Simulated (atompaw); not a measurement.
# Pseudopotential generation for Pa: PAW (atompaw), PBEsol

Aim: build the potential from the settings below, then test how well it stands in for the atom: scattering, ghost states and the plane-wave cutoff that it needs.

Program: atompaw 4.2.0.5. Reference atom: PBEsol, scalar-relativistic, spherical and spin-unpolarised. All values are calculated.

**1. Starting point**

Typed settings, in words:

```json
{
  "element": "protactinium (Pa, Z = 91)",
  "type": "PAW",
  "frozen core": "[Xe] 4f14 5d10",
  "valence charge": "13",
  "reference configuration": "5f2 6s2 6p6 6d1 7s1.5 7p0.5",
  "partial waves": "6s (bound): rc 1.96 bohr; 7s (bound): rc 2.64 bohr; 6p (bound): rc 2.52 bohr; 7p (bound): rc 3.36 bohr; 6d (bound): rc 3.36 bohr; 6d channel at 1.05 Ry: rc 3.36 bohr; 5f (bound): rc 3.36 bohr; 5f channel at 1.55 Ry: rc 3.36 bohr",
  "local potential": "troulliermartins scheme with l = 4 at 0 Ry, radius 2.92 bohr",
  "core correction": "smooth core density matched at 2.58 bohr",
  "augmentation charge": "sinc compensation charge, radius 2.70 bohr; PAW radius 3.36 bohr; waves and projectors: custom polynom2 7 10 vanderbiltortho"
}
```

An earlier all-electron run gives the scale for the radii.

All-electron outer shells of the reference configuration (PBEsol, scalar-relativistic, ld1.x):

```
shell  level (eV)  outermost node (bohr)  outermost maximum (bohr)
   5p     -197.52                   0.41                      0.71
   5d      -93.76                   0.43                      0.82
   6s      -46.43                   0.80                      1.39
   6p      -23.11                   0.91                      1.65
   7s       -4.62                   1.79                      3.54
   5f       -3.05                   0.45                      1.11
   6d       -2.92                   1.10                      2.46
   7p       -1.49                   2.26                      4.96
```

**2. Generating the potential**

Input file Pa.input:

```
Pa 91
GGA-PBESOL scalarrelativistic loggrid 2001 logderivrange -5 5 251
7 7 6 5 0 0
7 0 1.5
7 1 0.5
6 2 1
5 3 2
0 0 0
c
c
c
c
c
v
v
c
c
c
c
v
v
c
c
c
v
c
v
3
3.36 2.70 2.92 2.58
n
n
y
1.05
n
y
1.55
n
custom polynom2 7 10 vanderbiltortho sinc
4 0 troulliermartins
1.96
2.64
2.52
3.36
3.36
3.36
3.36
3.36
PWSCFOUT
UPFDX 0.0125d0 UPFXMIN -7.d0 UPFZMESH 91.d0
END
```

The run is started by

```sh
$ atompaw < Pa.input > Pa.log
```

Output in the file Pa (summary file):

```text
 Completed calculations for Pa (AE)

 Exchange-correlation type: GGA, Perdew-Burke-Ernzerhof modified (PBEsol)

 Radial integration grid is logarithmic 
 r0 =   7.6178356E-05 h =   6.9322304E-03   n =      2001 rmax =   8.0000000E+01

 Scalar relativistic calculation

 AEatom converged in  34 iterations
   nz     =  91.00
   delta  =       5.816833349425E-14

 All Electron Orbital energies:         
  n  l      occupancy      energy
  1  0      2.0000000E+00 -8.3067282E+03
  2  0      2.0000000E+00 -1.5466898E+03
  3  0      2.0000000E+00 -3.8901247E+02
  4  0      2.0000000E+00 -9.8384675E+01
  5  0      2.0000000E+00 -2.1704524E+01
  6  0      2.0000000E+00 -3.4125923E+00
  7  0      1.5000000E+00 -3.3983970E-01
  2  1      6.0000000E+00 -1.2890731E+03
  3  1      6.0000000E+00 -3.1733860E+02
  4  1      6.0000000E+00 -7.4973217E+01
  5  1      6.0000000E+00 -1.4517693E+01
  6  1      6.0000000E+00 -1.6983959E+00
  7  1      5.0000000E-01 -1.0939595E-01
  3  2      1.0000000E+01 -2.5428927E+02
  4  2      1.0000000E+01 -5.1117641E+01
  5  2      1.0000000E+01 -6.8909482E+00
  6  2      1.0000000E+00 -2.1461777E-01
  4  3      1.4000000E+01 -2.5694248E+01
  5  3      2.0000000E+00 -2.2406267E-01

 Total energy
   Total                    :   -54398.31942376522784

 ---
 Completed calculations for Pa (SC)

 Exchange-correlation type: GGA, Perdew-Burke-Ernzerhof modified (PBEsol)

 Radial integration grid is logarithmic 
 r0 =   7.6178356E-05 h =   6.9322304E-03   n =      2001 rmax =   8.0000000E+01

 Scalar relativistic calculation

 SCatom converged in   8 iterations
   nz     =  91.00
   delta  =       3.014483030789E-16

 Valence Electron Orbital energies:         
  n  l      occupancy      energy
   6  0      2.0000000E+00 -3.4125923E+00
   7  0      1.5000000E+00 -3.3983970E-01
   6  1      6.0000000E+00 -1.6983959E+00
   7  1      5.0000000E-01 -1.0939595E-01
   6  2      1.0000000E+00 -2.1461777E-01
   5  3      2.0000000E+00 -2.2406266E-01

 Total energy
   Total                    :   -54398.31942375841027
   Valence                  :     -982.20584108207902

 PAW parameters: 
       lmax =            3
         rc =    3.3668435587395220     
        irc =         1544
   rc_shape =    2.7157580154843934     
    rc_vloc =    2.9309532267439691     
    rc_core =    2.5871169329400239     
   Vloc: Norm-conserving Troullier-Martins with l= 4;e=   0.0000E+00
   Projector type: improved polynomial pseudization + Vanderbilt ortho.
   Sinc^2 compensation charge shape zeroed at   2.7158E+00

 Number of basis functions     8
 No.   n  nodes  l      Energy         Cp coeff         Occ
  1    6    5    0   -0.3412592E+01  0.3455503E+00  0.2000000E+01
  2    7    6    0   -0.3398397E+00  0.7309308E+01  0.1500000E+01
  3    6    4    1   -0.1698396E+01  0.3759769E+01  0.6000000E+01
  4    7    5    1   -0.1093959E+00  0.1056036E+02  0.5000000E+00
  5    6    3    2   -0.2146178E+00  0.5611917E+00  0.1000000E+01
  6  999    4    2    0.1050000E+01 -0.1726418E+00  0.0000000E+00
  7    5    1    3   -0.2240627E+00  0.2673246E+02  0.2000000E+01
  8  999    2    3    0.1550000E+01 -0.8297502E+01  0.0000000E+00

 Eigenvalues of overlap operator (in the basis of projectors):
    1        2.15284719E-01
    2        9.51136144E-01
    3        1.43197559E+00
    4        2.49269339E+00
    5        1.81953930E+02
    6        2.70746351E+02
    7        1.24363417E+05
    8        3.13022679E+06

 Orbital leakage outside PAW augmentation regions
   orb  is_core?  %out_of_sphere
   1 0    T           0.00
   2 0    T           0.00
   3 0    T           0.00
   4 0    T          -0.00
   5 0    T           0.00
   6 0    F           0.21
   7 0    F          67.86
   2 1    T           0.00
   3 1    T           0.00
   4 1    T           0.00
   5 1    T           0.00
   6 1    F           2.26
   7 1    F          92.35
   3 2    T           0.00
   4 2    T           0.00
   5 2    T           0.00
   6 2    F          39.00
   4 3    T           0.00
   5 3    F           4.17

 Summary of PAW energies
   Total valence energy     :   -982.20585217524115
   Smooth energy            :      2.49931235587947
   One center               :   -984.70516453112066
   Smooth kinetic           :     10.91388445877460
   Vloc energy              :     -8.69466231881982
   Smooth exch-corr         :     -6.84840206116149
   One-center xc            :   -905.13786378899761
```

Run time: 27 s. Hardware: 1 thread of Intel Xeon Platinum 8259CL at 2.50GHz, shared host.

All-electron and pseudo partial waves u(r) = r·R(r), from the program's wave files:

| r (bohr) | 6d AE | 6d PS |
| --- | --- | --- |
| 0.129 | -0.0678 | 0.0001 |
| 0.258 | 0.1668 | 0.0009 |
| 0.388 | 0.0567 | 0.0029 |
| 0.517 | -0.1455 | 0.0068 |
| 0.646 | -0.2571 | 0.0133 |
| 0.775 | -0.2573 | 0.0228 |
| 0.905 | -0.1803 | 0.0359 |
| 1.034 | -0.0659 | 0.0529 |
| 1.163 | 0.0589 | 0.0742 |
| 1.292 | 0.1782 | 0.1001 |
| 1.422 | 0.2846 | 0.1309 |
| 1.551 | 0.3734 | 0.1660 |
| 1.680 | 0.4449 | 0.2053 |
| 1.809 | 0.5003 | 0.2483 |
| 1.938 | 0.5412 | 0.2941 |
| 2.068 | 0.5700 | 0.3418 |
| 2.197 | 0.5880 | 0.3890 |
| 2.326 | 0.5976 | 0.4343 |
| 2.455 | 0.6003 | 0.4753 |
| 2.585 | 0.5975 | 0.5101 |
| 2.714 | 0.5904 | 0.5357 |
| 2.843 | 0.5801 | 0.5509 |
| 2.972 | 0.5673 | 0.5552 |
| 3.102 | 0.5526 | 0.5494 |
| 3.231 | 0.5367 | 0.5364 |
| 3.360 | 0.5199 | 0.5199 |

**3. Logarithmic derivatives**

Taken from the files of the generation run. The phase is arctan(r·u′/u) with u = r·R, unwrapped, with energies in Ry. A pole is an energy at which the radial function vanishes at the test radius. The pseudo phase is shifted by a multiple of π to meet the all-electron one at the reference energy. Levels narrower than the energy grid can be missing from the poles. The last column is the largest difference on the grid between −1 and +1 Ry.

```tsv
channel	radius (bohr)	reference (Ry)	poles AE	poles PS	window around the reference with phases within 0.05 rad (Ry)	largest difference near zero (rad)
s	3.37	-0.34	-3.38, 1.50	-3.38, 1.30, 3.33	below 1.6	0.017
p	3.37	-0.11	-1.57, 2.92	-1.58, 1.19	below 0.3	0.586
d	3.37	-0.21	0.47	0.47, 4.32	below 2.3	0.000
f	3.37	-0.22	-0.14, 3.04	-0.13, 3.78	-0.2 to 0.8	0.055
```

Phases (rad) along the scan:

| E (Ry) | p AE | p PS | s AE | s PS |
| --- | --- | --- | --- | --- |
| -5.00 | 1.427 | 1.422 | 1.422 | 1.422 |
| -4.52 | 1.417 | 1.413 | 1.411 | 1.411 |
| -4.04 | 1.406 | 1.400 | 1.395 | 1.394 |
| -3.56 | 1.391 | 1.385 | 1.330 | 1.329 |
| -3.08 | 1.369 | 1.362 | -1.741 | -1.742 |
| -2.60 | 1.332 | 1.324 | -1.778 | -1.778 |
| -2.12 | 1.225 | 1.214 | -1.815 | -1.816 |
| -1.64 | -1.479 | -1.480 | -1.871 | -1.872 |
| -1.16 | -1.750 | -1.755 | -1.975 | -1.976 |
| -0.68 | -1.844 | -1.848 | -2.254 | -2.256 |
| -0.20 | -1.975 | -1.975 | -3.404 | -3.405 |
| 0.28 | -2.306 | -2.339 | -4.345 | -4.352 |
| 0.76 | -3.486 | -4.072 | -4.577 | -4.589 |
| 1.24 | -4.309 | -4.748 | -4.676 | -4.701 |
| 1.72 | -4.532 | -5.118 | -4.739 | -4.800 |
| 2.20 | -4.630 | -6.169 | -4.791 | -5.117 |
| 2.68 | -4.690 | -7.269 | -4.847 | -7.654 |
| 3.16 | -4.734 | -7.548 | -4.925 | -7.828 |
| 3.64 | -4.774 | -7.661 | -5.080 | -7.893 |
| 4.12 | -4.818 | -7.723 | -5.615 | -7.944 |
| 4.60 | -4.876 | -7.765 | -7.096 | -8.004 |

**4. Cutoff and ghost test in a Bessel basis**

This step uses the generator's waves and projectors in a separate script. Basis: spherical Bessel functions vanishing at 20 bohr, q² up to the cutoff; potential fixed at the reference.

All-electron valence levels (Ry): 6s -3.4126, 7s -0.3398, 6p -1.6984, 7p -0.1094, 6d -0.2146, 5f -0.2241. The lowest levels of each channel (Ry) by cutoff; the last column sums, over occupied levels, occupation times the distance from the level at 400 Ry. A positive value at high cutoff is not a bound level.

| cutoff (Ry) | s #1 | s #2 | p #1 | p #2 | d #1 | f #1 | Σ f·Δε (mRy) |
| --- | --- | --- | --- | --- | --- | --- | --- |
| 8 | -3.4099 | -0.3370 | -1.6386 | -0.1091 | -0.2103 | -0.2107 | 399.9 |
| 12 | -3.4125 | -0.3387 | -1.6846 | -0.1092 | -0.2131 | -0.2215 | 91.2 |
| 18 | -3.4125 | -0.3394 | -1.6914 | -0.1093 | -0.2142 | -0.2229 | 45.7 |
| 21 | -3.4125 | -0.3396 | -1.6933 | -0.1093 | -0.2142 | -0.2235 | 32.5 |
| 30 | -3.4126 | -0.3397 | -1.6969 | -0.1094 | -0.2145 | -0.2238 | 9.9 |
| 40 | -3.4126 | -0.3398 | -1.6978 | -0.1094 | -0.2146 | -0.2240 | 4.0 |
| 50 | -3.4126 | -0.3398 | -1.6980 | -0.1094 | -0.2146 | -0.2240 | 2.5 |
| 55 | -3.4126 | -0.3398 | -1.6981 | -0.1094 | -0.2146 | -0.2240 | 1.8 |
| 70 | -3.4126 | -0.3398 | -1.6983 | -0.1094 | -0.2146 | -0.2240 | 0.8 |
| 90 | -3.4126 | -0.3398 | -1.6984 | -0.1094 | -0.2146 | -0.2241 | 0.3 |
| 400 | -3.4126 | -0.3398 | -1.6984 | -0.1094 | -0.2146 | -0.2241 | 0.0 |

The sum stays within 10 mRy from 30 Ry and within 1 mRy from 70 Ry. The sum leaves out empty levels, which can need more. Ghost test: no level below the all-electron spectrum of its channel (s, p, d, f tested).

**5. Summary of results**

```
                                                quantity                                              value
               cutoffs for 10 and 1 mRy, occupied levels                                    30 Ry and 70 Ry
                                            bound ghosts                                         none found
largest phase difference near zero energy, channels read                                          0.586 rad
         lowest eigenvalue of the overlap (Bessel basis)                                          0.335 (s)
        share of valence orbitals outside the PAW sphere  6s 0 %, 7s 68 %, 6p 2 %, 7p 92 %, 6d 39 %, 5f 4 %
                                                UPF file                                            written
```

It counts as soft on the atom at that tolerance, with 30 Ry needed at the looser tolerance. The slowest occupied level is 6p: taken alone it needs 40 Ry to come within 1 mRy, against 21 Ry for 5f. No bound ghost shows below the valence levels. Of the channels read, p scatters worst near zero energy, by up to 0.59 rad. In the p channel the atom's pole at 2.92 Ry sits lower, at 1.19 Ry, in the pseudo curve.
